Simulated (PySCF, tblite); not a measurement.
# C₇H₉GeNO: geometry, infrared bands and NMR shifts

What infrared bands and NMR shifts should C₇H₉GeNO (`C#CC#C[CH2][GeH2][N](C)C=O`) show?

Computed with tblite 0.8.0 and PySCF 2.14.0, with density-fitted response routines of our own, on a single molecule in the gas phase. Atoms count from 0, in the outputs and in this text.

## 1. The molecule as given

19 atoms, charge 0, multiplicity 1; geometry from: force field or distance geometry start.

Bonds of the start (Å): C0–C1 1.23, C1–C2 1.40, C2–C3 1.22, C3–C4 1.48, C4–Ge5 1.92, Ge5–N6 1.86, N6–C7 1.47, N6–C8 1.42, C8–O9 1.24, C0–H10 1.05, C4–H11 1.13, C4–H12 1.10, Ge5–H13 1.57, Ge5–H14 1.56, C7–H15 1.10, C7–H16 1.11, C7–H17 1.12, C8–H18 1.10.

## 2. Relaxing the molecule with GFN2-xTB

What the job is given:

```
{"job": {"kind": "relax", "xc": "GFN2-xTB", "basis": "xTB"}, "charge": 0, "multiplicity": 1}
C      5.727700     0.411000     0.998900
C      4.567000     0.086700     0.751800
C      3.247300    -0.301000     0.466900
C      2.102700    -0.603700     0.183200
C      0.707600    -0.975600    -0.146100
Ge    -0.489700     0.332500     0.594400
N     -2.144200     0.144500    -0.232600
C     -3.207500     1.055600     0.204800
C     -2.402600    -0.832900    -1.233600
O     -1.566000    -1.645300    -1.658200
H      6.723200     0.688800     1.197600
H      0.653700    -1.022500    -1.275900
H      0.494500    -1.963000     0.285200
H     -0.641600    -0.051600     2.107300
H      0.015400     1.805200     0.456100
H     -3.267200     1.939500    -0.447000
H     -2.949400     1.336200     1.250100
H     -4.152100     0.447500     0.150800
H     -3.428500    -0.842500    -1.641600
```

On the command line:

```
$ OMP_NUM_THREADS=1 python probes_run.py task.json out
```

This one command runs all jobs of the session in turn.

What it wrote:

```text
step      E/eV     max force
  0    -771.15015    2.857
  1    -771.35453    4.260
  2    -771.47778    2.637
  3    -771.58042    1.548
  4    -771.62802    1.127
  5    -771.65142    1.309
  6    -771.67483    0.578
  7    -771.68905    0.279
  8    -771.70989    0.289
  9    -771.72413    0.318
 10    -771.73588    0.271
 11    -771.74369    0.182
 12    -771.75005    0.246
 13    -771.75580    0.241
 14    -771.76089    0.161
 15    -771.76462    0.152
 16    -771.76708    0.143
 17    -771.76892    0.125
 18    -771.77079    0.173
 19    -771.77300    0.191
 20    -771.77546    0.174
 21    -771.77777    0.144
 22    -771.77960    0.137
 23    -771.78098    0.140
 24    -771.78202    0.116
 25    -771.78263    0.072
 26    -771.78294    0.049
 27    -771.78314    0.042
 28    -771.78334    0.061
 29    -771.78360    0.078
 30    -771.78389    0.077
 31    -771.78414    0.054
 32    -771.78436    0.032
 33    -771.78459    0.042
 34    -771.78487    0.055
 35    -771.78519    0.053
 36    -771.78546    0.035
 37    -771.78567    0.038
 38    -771.78585    0.037
 39    -771.78608    0.049
 40    -771.78632    0.037
 41    -771.78653    0.039
 42    -771.78670    0.031
 43    -771.78684    0.038
 44    -771.78696    0.034
 45    -771.78708    0.028
 46    -771.78719    0.032
 47    -771.78732    0.036
 48    -771.78752    0.053
 49    -771.78777    0.053
 50    -771.78808    0.046
 51    -771.78846    0.053
 52    -771.78898    0.057
 53    -771.78969    0.090
 54    -771.79049    0.086
 55    -771.79113    0.046
 56    -771.79156    0.046
 57    -771.79195    0.049
 58    -771.79238    0.065
 59    -771.79282    0.057
 60    -771.79326    0.059
 61    -771.79373    0.058
 62    -771.79431    0.070
 63    -771.79499    0.072
 64    -771.79569    0.059
 65    -771.79636    0.052
 66    -771.79695    0.044
 67    -771.79742    0.045
 68    -771.79778    0.055
 69    -771.79811    0.057
 70    -771.79855    0.062
 71    -771.79927    0.063
 72    -771.80018    0.052
 73    -771.80048    0.032
 74    -771.80062    0.028
 75    -771.80073    0.028
 76    -771.80089    0.037
 77    -771.80110    0.039
 78    -771.80129    0.033
 79    -771.80142    0.025
 80    -771.80155    0.026
 81    -771.80171    0.028
 82    -771.80187    0.024
 83    -771.80199    0.018
 84    -771.80206    0.022
 85    -771.80213    0.019
 86    -771.80220    0.020
 87    -771.80228    0.017
 88    -771.80233    0.017
 89    -771.80237    0.016
 90    -771.80241    0.016
 91    -771.80247    0.017
 92    -771.80253    0.021
 93    -771.80259    0.025
 94    -771.80267    0.028
 95    -771.80278    0.030
 96    -771.80294    0.036
 97    -771.80318    0.042
 98    -771.80342    0.040
 99    -771.80364    0.032
100    -771.80384    0.034
101    -771.80409    0.041
102    -771.80448    0.057
103    -771.80455    0.124
104    -771.80543    0.076
105    -771.80593    0.066
106    -771.80287    0.336
107    -771.80684    0.070
108    -771.80736    0.097
109    -771.80631    0.359
110    -771.80876    0.093
111    -771.80981    0.101
112    -771.80857    0.561
113    -771.81297    0.223
114    -771.81518    0.172
115    -771.81840    0.506
116    -771.82494    0.177
117    -771.83274    0.203
118    -771.84807    0.518
119    -771.86215    0.297
120    -771.87481    0.550
121    -771.86869    0.670
122    -771.87690    0.457
123    -771.88798    0.488
124    -771.88876    0.734
125    -771.89841    0.261
126    -771.90089    0.210
127    -771.90591    0.157
128    -771.91033    0.140
129    -771.91165    0.164
130    -771.91320    0.119
131    -771.91706    0.111
132    -771.92019    0.244
133    -771.92215    0.162
134    -771.92348    0.126
135    -771.92495    0.114
136    -771.92684    0.106
137    -771.93014    0.179
138    -771.93201    0.123
139    -771.93425    0.168
140    -771.93574    0.077
141    -771.93690    0.081
142    -771.93787    0.060
143    -771.93845    0.060
144    -771.93899    0.065
145    -771.93952    0.069
146    -771.94004    0.075
147    -771.94038    0.072
148    -771.94067    0.049
149    -771.94087    0.043
150    -771.94102    0.042
151    -771.94117    0.031
152    -771.94127    0.024
153    -771.94133    0.016
154    -771.94139    0.025
155    -771.94145    0.026
156    -771.94151    0.019
157    -771.94155    0.016
158    -771.94160    0.013
159    -771.94164    0.018
160    -771.94170    0.016
161    -771.94177    0.018
162    -771.94185    0.022
163    -771.94196    0.037
164    -771.94210    0.042
165    -771.94224    0.030
166    -771.94236    0.020
167    -771.94245    0.019
168    -771.94253    0.018
169    -771.94259    0.016
170    -771.94265    0.015
171    -771.94272    0.017
172    -771.94282    0.024
173    -771.94293    0.021
174    -771.94304    0.022
175    -771.94312    0.020
176    -771.94321    0.027
177    -771.94331    0.032
178    -771.94343    0.030
179    -771.94355    0.024
180    -771.94365    0.027
181    -771.94375    0.033
182    -771.94385    0.031
183    -771.94396    0.027
184    -771.94411    0.039
185    -771.94430    0.053
186    -771.94460    0.065
187    -771.94504    0.073
188    -771.94562    0.052
189    -771.94617    0.044
190    -771.94673    0.081
191    -771.94716    0.095
192    -771.94770    0.053
193    -771.94821    0.054
194    -771.94867    0.049
195    -771.94901    0.073
196    -771.94933    0.042
197    -771.94956    0.050
198    -771.94969    0.051
199    -771.94991    0.068
200    -771.95005    0.034
201    -771.95022    0.036
202    -771.95048    0.039
203    -771.95078    0.080
204    -771.95108    0.053
205    -771.95136    0.044
206    -771.95159    0.039
207    -771.95186    0.045
208    -771.95207    0.043
209    -771.95224    0.043
210    -771.95236    0.029
211    -771.95248    0.024
212    -771.95263    0.026
213    -771.95278    0.030
214    -771.95294    0.036
215    -771.95314    0.038
216    -771.95340    0.048
217    -771.95373    0.038
218    -771.95409    0.060
219    -771.95408    0.072
220    -771.95456    0.039
221    -771.95467    0.026
222    -771.95476    0.023
223    -771.95479    0.014
224    -771.95482    0.011
225    -771.95483    0.009
```

The steps of the relaxation: (not every step is listed)

```csv
step,energy from step 0 (eV),largest force (eV/Å)
0,0.0000,2.8567
1,-0.2044,4.2595
2,-0.3276,2.6366
3,-0.4303,1.5482
4,-0.4779,1.1269
5,-0.5013,1.3089
6,-0.5247,0.5780
7,-0.5389,0.2785
8,-0.5597,0.2891
29,-0.6334,0.0776
50,-0.6379,0.0461
71,-0.6491,0.0628
92,-0.6524,0.0207
113,-0.6628,0.2227
134,-0.7733,0.1256
155,-0.7913,0.0265
176,-0.7931,0.0271
197,-0.7994,0.0505
218,-0.8039,0.0605
220,-0.8044,0.0391
221,-0.8045,0.0264
222,-0.8046,0.0233
223,-0.8046,0.0144
224,-0.8047,0.0106
225,-0.8047,0.0085
```

Distances of close pairs at the start and the end, largest changes first:

```csv
bond,before (Å),after (Å),change (Å)
N6–C8,1.423,1.325,-0.097
C4–Ge5,1.922,1.999,+0.078
Ge5–H13,1.568,1.501,-0.067
C1–C2,1.405,1.359,-0.046
C3–C4,1.481,1.435,-0.046
Ge5–H14,1.563,1.520,-0.044
Ge5–N6,1.859,1.901,+0.042
C4–H11,1.132,1.095,-0.037
```

The next job starts from the end point, and lists it.

## 3. Harmonic vibrations with GFN2-xTB

What the job is given:

```
{"job": {"kind": "ir", "xc": "GFN2-xTB", "basis": "xTB"}, "charge": 0, "multiplicity": 1}
C      5.674233     0.491112     0.966929
C      4.551584     0.193838     0.647115
C      3.285643    -0.138588     0.283067
C      2.168492    -0.447569    -0.057814
C      0.836422    -0.802245    -0.456373
Ge    -0.535999    -0.097908     0.815659
N     -2.226632     0.099594    -0.031747
C     -2.984689     1.298831    -0.287690
C     -2.654218    -1.109101    -0.367544
O     -1.962908    -2.085244    -0.125693
H      6.651377     0.749388     1.244058
H      0.626176    -0.392074    -1.449177
H      0.731572    -1.887928    -0.506087
H     -0.748341    -0.883447     2.077247
H     -0.266498     1.354110     1.173370
H     -2.406779     2.150015     0.069211
H     -3.941725     1.277632     0.238937
H     -3.174037     1.422972    -1.356625
H     -3.633478    -1.184139    -0.864650
```

What it wrote:

```text
mode    cm-1     km/mol
  1      16.3      0.57
  2      45.0      0.08
  3      67.1      0.78
  4      80.6      0.66
  5     105.9      1.37
  6     139.6      3.06
  7     158.8      1.74
  8     169.3     30.42
  9     225.6      0.26
 10     256.2     16.42
 11     266.2      2.37
 12     300.8     30.75
 13     320.4      3.89
 14     368.2      3.90
 15     374.2      2.96
 16     421.3     33.32
 17     463.6     15.90
 18     569.2     21.76
 19     586.8     94.06
 20     632.3     31.38
 21     634.5     12.71
 22     652.3     43.49
 23     704.6    144.63
 24     735.3     74.45
 25     753.4     52.68
 26     808.2    189.06
 27     935.3      5.32
 28    1037.2     83.26
 29    1080.8      4.02
 30    1102.0      0.49
 31    1146.7     16.06
 32    1179.8     62.94
 33    1222.8     54.12
 34    1302.4     12.10
 35    1389.7      2.74
 36    1392.9     40.35
 37    1426.8     52.78
 38    1471.1      6.42
 39    1482.5     12.37
 40    1680.1    507.49
 41    1879.8    290.07
 42    1993.6    404.70
 43    2217.8      2.75
 44    2341.3     97.64
 45    2828.3    195.83
 46    2913.4     23.84
 47    2951.7      8.56
 48    2955.6     33.53
 49    2969.8     50.89
 50    3012.4     11.27
 51    3406.5     10.50
```

The strongest bands and the atoms that carry them (share of the mass-weighted mode):

```csv
cm⁻¹,km/mol,atoms
587,94.1,"H13 55 %, H14 13 %"
705,144.6,H14 51 %
808,189.1,"H14 51 %, H13 45 %"
1680,507.5,"C8 63 %, O9 31 %"
1880,290.1,H14 90 %
1994,404.7,H13 89 %
2341,97.6,"C2 47 %, C3 40 %"
2828,195.8,H18 94 %
```

## 4. Shielding tensors: PBE0/pcSseg-1

Settings changed since step 3:

```diff
@@ -1,2 +1,2 @@
-{"job": {"kind": "ir", "xc": "GFN2-xTB", "basis": "xTB"}, "charge": 0, "multiplicity": 1}
+{"job": {"kind": "nmr", "xc": "PBE0", "basis": "pcSseg-1"}, "charge": 0, "multiplicity": 1}
 C      5.674233     0.491112     0.966929
```

Level: GIAO PBE0/pcSseg-1 NMR shielding, non-relativistic, gas phase.

What it wrote:

```text
coarse grid: 76224 points
cycle   1  E = -2477.8383287139  dE =  9.386e-01  |g| = 1.197e+00  |ddm| = 4.499e+00
cycle   2  E = -2477.3226149500  dE =  5.157e-01  |g| = 1.966e+00  |ddm| = 2.348e+00
cycle   3  E = -2477.9779571979  dE = -6.553e-01  |g| = 5.154e-01  |ddm| = 1.898e+00
cycle   4  E = -2478.0254566647  dE = -4.750e-02  |g| = 1.151e-01  |ddm| = 4.006e-01
cycle   5  E = -2478.0270750085  dE = -1.618e-03  |g| = 4.976e-02  |ddm| = 1.021e-01
cycle   6  E = -2478.0275663963  dE = -4.914e-04  |g| = 1.179e-02  |ddm| = 4.136e-02
cycle   7  E = -2478.0275872181  dE = -2.082e-05  |g| = 4.198e-03  |ddm| = 1.131e-02
cycle   8  E = -2478.0275906065  dE = -3.388e-06  |g| = 2.298e-03  |ddm| = 4.752e-03
final grid: 162048 points
cycle   9  E = -2478.0275429158  dE =  5.621e-06  |g| = 5.249e-03  |ddm| = 6.603e-03
cycle  10  E = -2478.0275109828  dE =  3.193e-05  |g| = 1.230e-02  |ddm| = 1.310e-02
cycle  11  E = -2478.0275498767  dE = -3.889e-05  |g| = 3.900e-04  |ddm| = 9.262e-03
cycle  12  E = -2478.0275499030  dE = -2.627e-08  |g| = 6.824e-05  |ddm| = 3.055e-04
cycle  13  E = -2478.0275499040  dE = -1.061e-09  |g| = 2.282e-05  |ddm| = 6.853e-05
cycle  14  E = -2478.0275499042  dE = -1.023e-10  |g| = 5.492e-06  |ddm| = 1.975e-05
converged SCF energy = -2478.0275499042

GIAO shielding tensors (ppm)
atom      isotropic    diamagn.    paramagn.     s11        s22        s33       span
  0 C      116.232     263.152    -146.920     38.733     40.827    269.136    230.403
  1 C      112.414     248.459    -136.045     22.730     23.508    291.003    268.273
  2 C      113.772     244.536    -130.764     36.198     40.691    264.428    228.229
  3 C      108.661     258.397    -149.737      8.230     16.215    301.537    293.307
  4 C      177.935     256.087     -78.152    158.999    175.822    198.985     39.986
  5 Ge    1415.022    2757.862   -1342.840   1348.020   1378.343   1518.702    170.682
  6 N      131.179     340.433    -209.254     19.906    145.854    227.779    207.873
  7 C      155.852     241.805     -85.953    136.416    142.143    188.998     52.582
  8 C       13.573     246.462    -232.889    -62.576     15.112     88.184    150.761
  9 O      -99.231     406.504    -505.734   -348.252   -196.048    246.608    594.860
 10 H       30.576      34.314      -3.738     25.071     25.111     41.544     16.474
 11 H       29.639      32.048      -2.409     23.415     29.935     35.565     12.150
 12 H       28.643      29.869      -1.226     21.708     29.127     35.094     13.386
 13 H       26.416      30.101      -3.685     20.043     21.646     37.558     17.516
 14 H       27.259      31.346      -4.087     20.737     23.981     37.059     16.322
 15 H       28.775      29.531      -0.757     23.531     28.772     34.021     10.490
 16 H       28.499      26.628       1.871     23.624     26.121     35.751     12.127
 17 H       28.488      28.546      -0.058     23.809     26.285     35.370     11.560
 18 H       23.413      27.014      -3.601     20.199     23.095     26.945      6.746
```

Run time: 59 s. Hardware: 1 thread of Arm Neoverse V2, shared host; peak memory 1.1 GiB.

The references, computed at this level on geometries of the same kind, shield at (ppm): 1H TMS 31.72, 13C TMS 186.9, 15N NH3 267.7, 17O H2O 336.1, 73Ge GeMe4 1331. Their shielding less the atom's gives the shift. The references are single molecules in the gas phase, so shifts against H2O, NH3, PH3, H3PO4 or CFCl3 are not on the usual liquid scales and can be off by tens of ppm. Atoms listed in one row are averaged.

```csv
atoms,environment,σ (ppm),δ (ppm)
C8,amide carbonyl carbon,13.6,173.4
C3,alkyne carbon,108.7,78.3
C1,alkyne carbon,112.4,74.5
C2,alkyne carbon,113.8,73.2
C0,terminal alkyne carbon,116.2,70.7
C7,methyl carbon bonded to N,155.9,31.1
C4,propargylic sp3 CH2 bonded to Ge,177.9,9.0
H18,hydrogen on an amide carbonyl carbon,23.41,8.30
"H13, H14","hydrogen on a germanium bonded to C, N",26.84,4.88
"H15, H16, H17",hydrogen on a methyl carbon bonded to N,28.59,3.13
"H11, H12",hydrogen on a propargylic sp3 CH2 bonded to Ge,29.14,2.58
H10,hydrogen on a terminal alkyne carbon,30.58,1.14
Ge5,"germanium bonded to C, N, 2 H",1415,-84
N6,amide-type nitrogen,131.2,136.5
O9,amide-type carbonyl oxygen,-99.2,435.3
```

The run also stored atomic charges by several schemes (e):

```csv
atoms,Mulliken,IAO,Hirshfeld,ESP fit
C0,-0.40,-0.21,-0.09,-0.47
C1,0.21,-0.02,-0.04,0.18
C2,0.07,-0.08,-0.06,-0.20
C3,-0.07,0.00,-0.02,0.02
C4,-0.47,-0.51,-0.13,-0.30
Ge5,0.67,0.77,0.40,0.54
N6,-0.85,-0.39,-0.14,-0.15
C7,-0.05,-0.31,-0.06,-0.47
C8,0.47,0.30,0.12,0.34
O9,-0.47,-0.50,-0.27,-0.53
```

Mayer bond orders: C0–C1 2.27, C1–C2 0.96, C2–C3 2.09, C3–C4 1.14, C4–Ge5 0.91, Ge5–N6 0.64, N6–C7 0.93, N6–C8 1.21, C8–O9 1.75.

## 5. Results

| quantity | value |
| --- | --- |
| strongest single infrared mode (GFN2-xTB) | 1680 cm⁻¹, 507 km/mol |
| zero-point energy (GFN2-xTB) | 81.7 kcal/mol |
| 13C shifts against TMS (PBE0/pcSseg-1) | 173.4, 78.3, 74.5, 73.2, 70.7, 31.1, 9.0 ppm |
| 1H shifts against TMS (PBE0/pcSseg-1, means over atoms taken as alike) | 8.30, 4.88, 3.13, 2.58, 1.14 ppm |
| 73Ge shifts against GeMe4 (PBE0/pcSseg-1) | -84 ppm |
| 15N shifts against NH3 (PBE0/pcSseg-1) | 136.5 ppm |
| 17O shifts against H2O (PBE0/pcSseg-1) | 435.3 ppm |

In words: Relaxing lowered the energy by 0.805 eV in 225 steps; the close pair that moved most is N6–C8, from 1.423 to 1.325 Å. No mode is imaginary among the 51: a minimum at this level. The strongest single mode, at 1680 cm⁻¹, moves mainly C8. GFN2-xTB is a fitted tight-binding method: band positions and strengths are rough. Its intensities can rank the bands wrongly. C8 (amide carbonyl carbon) lies farthest downfield among carbon, at 173.4 ppm; it is a carbonyl in resonance with an O or N lone pair, the region of acids, esters and amides. At PBE0/pcSseg-1: The widest tensor belongs to O9: span 595 ppm, with a paramagnetic part of -506 ppm. Spin-orbit coupling is left out, which matters for shieldings and couplings at and beside the heavy atoms.
